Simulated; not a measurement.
**C2H6O2Sn: energies of removing a hydrogen from a Python script**

The task is energies of removing a hydrogen, for C2H6O2Sn. SMILES: [CH3][SnH]([OH])[CH]=O.

Computed with the Python package of the program. Level of theory: CAM-B3LYP/def2-SVPD.

### Step 1. The system

Bond lengths: C1–Sn2 2.079 Å, Sn2–O3 1.989 Å, Sn2–C4 2.141 Å, C4–O5 1.170 Å, C1–H6 1.143 Å, C1–H7 1.106 Å, C1–H8 1.118 Å, Sn2–H9 1.731 Å, O3–H10 1.033 Å, C4–H11 1.133 Å. Angles (14 of 16 angles, heavy atoms first): C1–Sn2–O3 108.8°, C1–Sn2–C4 110.4°, O3–Sn2–C4 111.1°, Sn2–C4–O5 120.4°, C1–Sn2–H9 109.6°, O3–Sn2–H9 110.8°, C4–Sn2–H9 106.1°, Sn2–C1–H6 113.0°, Sn2–C1–H7 112.5°, Sn2–C1–H8 111.6°, Sn2–O3–H10 102.3°, Sn2–C4–H11 117.2°, O5–C4–H11 121.8°, H6–C1–H7 107.1°.

The script holds or builds the structure itself.

### Step 2. The code

The input, bde_c2h6o2sn.py:

```python
import dft

BASIS = "def2-SVPD"
XC = "cam_b3lyp"


def energy_of(molecule, charge=0, unpaired=0):
    calc = molecule.calculation().basis(gaussian=BASIS).functional(XC)
    if charge:
        calc = calc.charge(charge)
    if unpaired:
        calc = calc.spin("collinear", total=unpaired)
    return calc.run().report["free_energy_ev"]

GEOMETRY = """
C    -0.90330    0.89000   -1.20140
Sn    0.33060   -0.45130   -0.20180
O    -0.63770   -2.17590    0.01300
C     0.91690    0.34460    1.69710
O     1.42800    1.39430    1.76670
H    -0.42650    1.91990   -1.33800
H    -1.19290    0.53080   -2.20610
H    -1.83480    1.10410   -0.62160
H     1.79370   -0.67400   -1.10050
H     0.01790   -2.72490    0.59270
H     0.57360   -0.21450    2.62040
"""

def without(molecule, index):
    rest = dft.Crystal.molecule()
    for i, site in enumerate(molecule.cartesian_sites):
        if i != index:
            rest = rest.atom(site.symbol, site.position_ang)
    return rest

molecule = dft.Crystal.molecule()
for line in GEOMETRY.strip().splitlines():
    symbol, *xyz = line.split()
    molecule = molecule.atom(symbol, [float(v) for v in xyz])

whole = energy_of(molecule, 0)
hydrogen = energy_of(dft.Crystal.molecule().atom("H", (0, 0, 0)), 0, 1)
print(f"E(molecule) = {whole:.5f} eV, E(H) = {hydrogen:.5f} eV")
for index in [7, 8, 9]:
    radical = energy_of(without(molecule, index), 0, 1)
    print(f"H{index}: homolysis {23.060548 * (radical + hydrogen - whole):.1f} kcal/mol")
    anion = energy_of(without(molecule, index), -1)
    print(f"H{index}: loss of a proton {23.060548 * (anion - whole):.1f} kcal/mol")
```

### Step 3. Launch

Launch:

```bash
python bde_c2h6o2sn.py
```

The program printed:

```text
E(molecule) = -12088.77992 eV, E(H) = -13.54842 eV
H7: homolysis 113.9 kcal/mol
H7: loss of a proton 396.8 kcal/mol
H8: homolysis 74.8 kcal/mol
H8: loss of a proton 356.6 kcal/mol
H9: homolysis 117.1 kcal/mol
H9: loss of a proton 372.2 kcal/mol
```

Run time: 2 min. Hardware: 1 thread of Arm Neoverse V2, shared host; peak memory 0.96 GiB.

### Step 4. What the script built

Run 8 starts from these 10 atoms:

```xyz
10

C    -0.903    0.890   -1.201
Sn    0.331   -0.451   -0.202
O    -0.638   -2.176    0.013
C     0.917    0.345    1.697
O     1.428    1.394    1.767
H    -0.426    1.920   -1.338
H    -1.193    0.531   -2.206
H    -1.835    1.104   -0.622
H     1.794   -0.674   -1.101
H     0.574   -0.214    2.620
```

### Step 5. Run by run

From the records of these 8 runs:

| run | system | unpaired or total moment | energy (eV) | <S²> | SCF cycles | CPU time (s) |
| --- | --- | --- | --- | --- | --- | --- |
| 1 | C2H6O2Sn | not set | -12088.7799 | 0.00 | 20 | 7.8 |
| 2 | H | 1 | -13.5484 | 0.75 | 8 | 0.08 |
| 3 | C2H5O2Sn | 1 | -12070.2935 | 0.75 | 22 | 15 |
| 4 | C2H5O2Sn, charge -1 | not set | -12071.5729 | 0.00 | 21 | 7.5 |
| 5 | C2H5O2Sn | 1 | -12071.9878 | 0.76 | 25 | 17 |
| 6 | C2H5O2Sn, charge -1 | not set | -12073.3180 | 0.00 | 20 | 7.6 |
| 7 | C2H5O2Sn | 1 | -12070.1542 | 0.75 | 60 | 58 |
| 8 | C2H5O2Sn, charge -1 | not set | -12072.6384 | 0.00 | 22 | 7.1 |

Totals carry meaning only in balanced differences at one level of theory.

### Step 6. Outcome

```
                                              quantity                               value
weakest bond to hydrogen among those tried (homolysis)  H8 (counted from 0), 74.8 kcal/mol
            easiest loss of a proton among those tried                  H8, 356.6 kcal/mol
                                         runs compared                                   8
```

**Reading.** The fragments aren't relaxed and zero-point energy is left out, so these aren't bond dissociation enthalpies. Losing a bare proton in the gas phase costs far more than homolysis, as charges must be parted. All 8 runs converged (8 to 60 cycles). The geometry is a force-field or estimated start, not a minimum of this method, and the basis set is short of its limit. All parts are taken at fixed geometry, without zero-point energy. def2 sets replace the cores of elements past krypton by effective core potentials. The spin-orbit lowering of heavy atoms is left out.
